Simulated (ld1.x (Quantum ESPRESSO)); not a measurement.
# Ra: generating and testing an ultrasoft potential

Aim: build the potential from the settings below, then test how well it stands in for the atom: other configurations, scattering, ghost states and the plane-wave cutoff that it needs.

Method: ld1.x (Quantum ESPRESSO) 7.5, PBEsol, scalar-relativistic.

## 1. The atom and the settings

The settings as typed:

```json
{
  "element": "radium (Ra, Z = 88)",
  "type": "ultrasoft",
  "frozen core": "[Xe] 4f14 5d10",
  "valence charge": "10",
  "reference configuration": "6s2 6p6 6d0 7s2 7p0",
  "partial waves": "6s (bound): rcut 2.35, rcutus 3.15 bohr; 7s (bound): rcut 2.35, rcutus 3.15 bohr; 6p (bound): rcut 2.75, rcutus 3.20 bohr; 7p (bound, empty): rcut 2.75, rcutus 3.20 bohr; 6d (bound, empty): rcut 3.30, rcutus 4.50 bohr; 6d channel at 3.75 Ry: rcut 3.30, rcutus 4.50 bohr",
  "local potential": "all-electron potential smoothed inside 3.70 bohr (lloc = -1)",
  "core correction": "Bessel-smoothed model core inside 1.50 bohr",
  "augmentation charge": "built from norm-conserving waves at rcut, not smoothed further"
}
```

The outer shells as boxes (Hund's rule for the drawing; the calculation is spin-unpolarised):

```
[Xe] core
4f [↑↓][↑↓][↑↓][↑↓][↑↓][↑↓][↑↓]
5d [↑↓][↑↓][↑↓][↑↓][↑↓]
6s [↑↓]
6p [↑↓][↑↓][↑↓]
6d [  ][  ][  ][  ][  ]
7s [↑↓]
7p [  ][  ][  ]
```

An earlier all-electron run gives the scale for the radii.

All-electron outer shells of the reference configuration (PBEsol, scalar-relativistic, ld1.x):

```
shell  level (eV)  outermost node (bohr)  outermost maximum (bohr)
   5p     -159.56                   0.43                      0.77
   5d      -69.18                   0.46                      0.88
   6s      -35.03                   0.86                      1.51
   6p      -16.60                   0.98                      1.84
   7s       -3.31                   2.00                      4.10
   6d       -1.33                   1.22                      3.03
   7p       -0.99                   2.56                      5.67
```

## 2. The generation run

The input, Ra.in:

```
 &input
   title='Ra', zed=88., rel=1, dft='PBESOL', iswitch=3,
   config='[Rn] 6d0 7s2 7p0',
   nld=3, rlderiv=4.90, eminld=-5.0, emaxld=5.0, deld=0.02
 /
 &inputp
   pseudotype=3, tm=.true., lloc=-1, rcloc=3.70,
   nlcc=.true., new_core_ps=.true., rcore=1.50,
   file_pseudopw='Ra.UPF', file_wfcaegen='ae.wfc', file_wfcncgen='nc.wfc', file_beta='beta', file_chi='chi', file_wfcusgen='us.wfc'
 /
6
6S  1  0   2.00   0.00  2.35  3.15  0.0
7S  2  0   2.00   0.00  2.35  3.15  0.0
6P  2  1   6.00   0.00  2.75  3.20  0.0
7P  3  1   0.00   0.00  2.75  3.20  0.0
6D  3  2   0.00   0.00  3.30  4.50  0.0
6D  3  2   0.00   3.75  3.30  4.50  0.0
 &test
   configts(1)='6s2 6p6 6d0 7s2 7p0'
 /
```

Run with:

```bash
ld1.x < Ra.in > Ra.out
```

What the program wrote to Ra.out (without the banner and most projector matrices):

```text
     Program LD1 v.7.5
     --------------------------- All-electron run ----------------------------

     Ra
     scalar relativistic calculation

     atomic number is 88.00
     dft =PBESOL   lsd =0 sic =0 latt =0  beta=0.20 tr2=1.0E-14
     Exchange-correlation= PBESOL
                           (   1   4  10   8   0   0   0)
     mesh =1287 r(mesh) =  99.25211 a.u. xmin = -7.00 dx = 0.01250
     1 Ry =  13.60569312 eV, c = 137.03599908

     n l     nl                  e(Ry)          e(Ha)          e(eV)
     1 0     1S 1( 2.00)     -7659.2746     -3829.6373   -104209.7403
     2 0     2S 1( 2.00)     -1407.6136      -703.8068    -19151.5584
     2 1     2P 1( 6.00)     -1185.5878      -592.7939    -16130.7441
     3 0     3S 1( 2.00)      -349.1505      -174.5752     -4750.4345
     3 1     3P 1( 6.00)      -286.8122      -143.4061     -3902.2786
     4 0     4S 1( 2.00)       -85.6318       -42.8159     -1165.0796
     4 1     4P 1( 6.00)       -65.2441       -32.6221      -887.6912
     3 2     3D 1(10.00)      -229.1343      -114.5671     -3117.5306
     5 0     5S 1( 2.00)       -17.8189        -8.9094      -242.4384
     5 1     5P 1( 6.00)       -11.7275        -5.8638      -159.5611
     4 2     4D 1(10.00)       -43.5186       -21.7593      -592.1010
     6 0     6S 1( 2.00)        -2.5746        -1.2873       -35.0286
     5 2     5D 1(10.00)        -5.0848        -2.5424       -69.1820
     4 3     4F 1(14.00)       -20.0312       -10.0156      -272.5387
     6 1     6P 1( 6.00)        -1.2203        -0.6102       -16.6037
     6 2     6D 1( 0.00)        -0.0975        -0.0488        -1.3268
     7 0     7S 1( 2.00)        -0.2430        -0.1215        -3.3069
     7 1     7P 1( 0.00)        -0.0727        -0.0364        -0.9892

     final scf error:  7.4E-15 reached in  33 iterations

     Etot =  -49936.012039 Ry,  -24968.006020 Ha, -679414.055594 eV

     Ekin =   57774.085572 Ry,   28887.042786 Ha,  786056.478759 eV
     Encl = -125653.268244 Ry,  -62826.634122 Ha,-1709599.807633 eV
     Eh   =   18803.162542 Ry,    9401.581271 Ha,  255830.059285 eV
     Exc  =    -859.991909 Ry,    -429.995955 Ha,  -11700.786005 eV

     normalization and overlap integrals

     s(1S/1S) =  1.000000  <r> =   0.0146  <r2> =    0.0003  r(max) =   0.0087
     s(2S/2S) =  1.000000  <r> =   0.0612  <r2> =    0.0044  r(max) =   0.0516
     s(2P/2P) =  1.000000  <r> =   0.0564  <r2> =    0.0039  r(max) =   0.0438
     s(3S/3S) =  1.000000  <r> =   0.1578  <r2> =    0.0285  r(max) =   0.1455
     s(3P/3P) =  1.000000  <r> =   0.1611  <r2> =    0.0301  r(max) =   0.1474
     s(4S/4S) =  1.000000  <r> =   0.3439  <r2> =    0.1334  r(max) =   0.3239
     s(4P/4P) =  1.000000  <r> =   0.3688  <r2> =    0.1544  r(max) =   0.3448
     s(3D/3D) =  1.000000  <r> =   0.1463  <r2> =    0.0250  r(max) =   0.1207
     s(5S/5S) =  1.000000  <r> =   0.7313  <r2> =    0.5978  r(max) =   0.6857
     s(5P/5P) =  1.000000  <r> =   0.8256  <r2> =    0.7654  r(max) =   0.7673
     s(4D/4D) =  1.000000  <r> =   0.3843  <r2> =    0.1701  r(max) =   0.3491
     s(6S/6S) =  1.000000  <r> =   1.6727  <r2> =    3.1305  r(max) =   1.5071
     s(5D/5D) =  1.000000  <r> =   0.9960  <r2> =    1.1303  r(max) =   0.8804
     s(4F/4F) =  1.000000  <r> =   0.3877  <r2> =    0.1772  r(max) =   0.3081
     s(6P/6P) =  1.000000  <r> =   2.0955  <r2> =    4.9614  r(max) =   1.8407
     s(6D/6D) =  1.000000  <r> =   4.2619  <r2> =   22.0464  r(max) =   3.0349
     s(7S/7S) =  1.000000  <r> =   4.7102  <r2> =   25.0424  r(max) =   4.0966
     s(7P/7P) =  1.000000  <r> =   6.8354  <r2> =   53.4069  r(max) =   5.6699

     ------------------------ End of All-electron run ------------------------

     --------------------- Generating US pseudopotential ---------------------

      Generating local potential from pseudized AE potential:
      Matching radius rcloc =   3.7000

      Local pseudo, rcloc= 3.661 Estimated cut-off energy=     1.82 Ry

      Computing core charge for nlcc:

       r > 1.51 : true rho core
      Core charge pseudized with two Bessel functions
      Integrated core pseudo-charge :  18.04

      Wfc   6S  rcut= 2.334  Using Troullier-Martins method
      Wfc-us  6S rcutus= 3.151  Estimated cut-off energy=     5.84 Ry

      Wfc   7S  rcut= 2.334  Using Troullier-Martins method
      Wfc-us  7S rcutus= 3.151  Estimated cut-off energy=    11.86 Ry

      Wfc   6P  rcut= 2.781  Using Troullier-Martins method
      Wfc-us  6P rcutus= 3.231  Estimated cut-off energy=     8.19 Ry

      Wfc   7P  rcut= 2.781  Using Troullier-Martins method
      Wfc-us  7P rcutus= 3.231  Estimated cut-off energy=    15.01 Ry

      Wfc   6D  rcut= 3.312  Using Troullier-Martins method
      Wfc-us  6D rcutus= 4.471  Estimated cut-off energy=     5.71 Ry

      Wfc   6D  rcut= 3.312  Using Troullier-Martins method
      Wfc-us  6D rcutus= 4.471  Estimated cut-off energy=    10.52 Ry

     ------------------- End of pseudopotential generation -------------------

     [... the all-electron block is printed once more ...]


     Computing logarithmic derivative in   4.91078

       Warning: n=1, l=0 expected 0 nodes, found 1
       Setting wfc to zero for this iteration
       (This warning will only be printed once per wavefunction)

     Computing logarithmic derivative in   4.91078
     Computing the partial wave expansion
     R is outside the sphere for l=    0 j= 0.00
     R is outside the sphere for l=    0 j= 0.00
     R is outside the sphere for l=    1 j= 0.00
     R is outside the sphere for l=    1 j= 0.00
     R is outside the sphere for l=    2 j= 0.00
     R is outside the sphere for l=    2 j= 0.00

     ---------------------- Testing the pseudopotential ----------------------

     Ra
     scalar relativistic calculation

     atomic number is 88.00   valence charge is 10.00
     dft =PBESOL   lsd =0 sic =0 latt =0  beta=0.20 tr2=1.0E-14
     mesh =1287 r(mesh) =  99.25211 xmin = -7.00 dx = 0.01250

     n l     nl             e AE (Ry)        e PS (Ry)    De AE-PS (Ry)
     1 0     6S   1( 2.00)       -2.57456       -2.65581        0.08126  !
     2 1     6P   1( 6.00)       -1.22035       -1.29938        0.07904  !
     3 2     6D   1( 0.00)       -0.09752       -0.12677        0.02926  !
     2 0     7S   1( 2.00)       -0.24305       -0.21599       -0.02706  !
     3 1     7P   1( 0.00)       -0.07270       -0.08280        0.01010  !

     eps = 3.1E-16  iter = 19

     Etot =  -49936.012039 Ry,  -24968.006020 Ha, -679414.055594 eV
     Etotps =   -85.275530 Ry,     -42.637765 Ha,   -1160.232691 eV

     Ekin =      11.090834 Ry,       5.545417 Ha,     150.898483 eV
     Encl =     -81.573285 Ry,     -40.786643 Ha,   -1109.861083 eV
     Ehrt =      36.733534 Ry,      18.366767 Ha,     499.785184 eV
     Ecxc =     -45.564326 Ry,     -22.782163 Ha,    -619.934241 eV
     (Ecc =     -36.394866 Ry,     -18.197433 Ha,    -495.177375 eV)
     Epseu=      -5.962286 Ry,      -2.981143 Ha,     -81.121035 eV

     ---------------------- End of pseudopotential test ----------------------
```

Run time: 5 s. Hardware: 1 thread of Intel Xeon Platinum 8259CL at 2.50GHz, shared host. This counts the later configuration tests of the new file too.

Partial waves on a coarse radial grid (AE all-electron, PS pseudo):

| r (bohr) | 7p AE | 7p PS | 7s AE | 7s PS |
| --- | --- | --- | --- | --- |
| 0.225 | -0.0473 | -0.0248 | 0.0844 | 0.2691 |
| 0.450 | 0.0255 | -0.0922 | -0.0838 | 0.4969 |
| 0.675 | 0.1080 | -0.1837 | -0.1296 | 0.6505 |
| 0.900 | 0.0305 | -0.2745 | 0.0585 | 0.7116 |
| 1.125 | -0.0805 | -0.3410 | 0.2106 | 0.6796 |
| 1.350 | -0.1565 | -0.3676 | 0.2513 | 0.5698 |
| 1.575 | -0.1851 | -0.3495 | 0.2025 | 0.4082 |
| 1.800 | -0.1745 | -0.2935 | 0.1033 | 0.2250 |
| 2.025 | -0.1373 | -0.2133 | -0.0150 | 0.0468 |
| 2.250 | -0.0845 | -0.1248 | -0.1321 | -0.1080 |
| 2.475 | -0.0243 | -0.0405 | -0.2370 | -0.2316 |
| 2.700 | 0.0377 | 0.0337 | -0.3249 | -0.3252 |
| 2.925 | 0.0979 | 0.0976 | -0.3948 | -0.3952 |
| 3.150 | 0.1542 | 0.1542 | -0.4477 | -0.4477 |
| 3.375 | 0.2056 | 0.2056 | -0.4854 | -0.4854 |
| 3.600 | 0.2516 | 0.2516 | -0.5102 | -0.5102 |
| 3.825 | 0.2921 | 0.2921 | -0.5240 | -0.5240 |
| 4.050 | 0.3270 | 0.3270 | -0.5288 | -0.5288 |
| 4.275 | 0.3564 | 0.3564 | -0.5260 | -0.5260 |
| 4.500 | 0.3806 | 0.3806 | -0.5170 | -0.5170 |
| 4.725 | 0.3998 | 0.3998 | -0.5032 | -0.5032 |
| 4.950 | 0.4143 | 0.4143 | -0.4855 | -0.4855 |
| 5.175 | 0.4245 | 0.4245 | -0.4649 | -0.4649 |
| 5.400 | 0.4307 | 0.4307 | -0.4422 | -0.4422 |
| 5.625 | 0.4333 | 0.4333 | -0.4180 | -0.4180 |
| 5.850 | 0.4328 | 0.4328 | -0.3930 | -0.3930 |

[end of part 1 of 2]
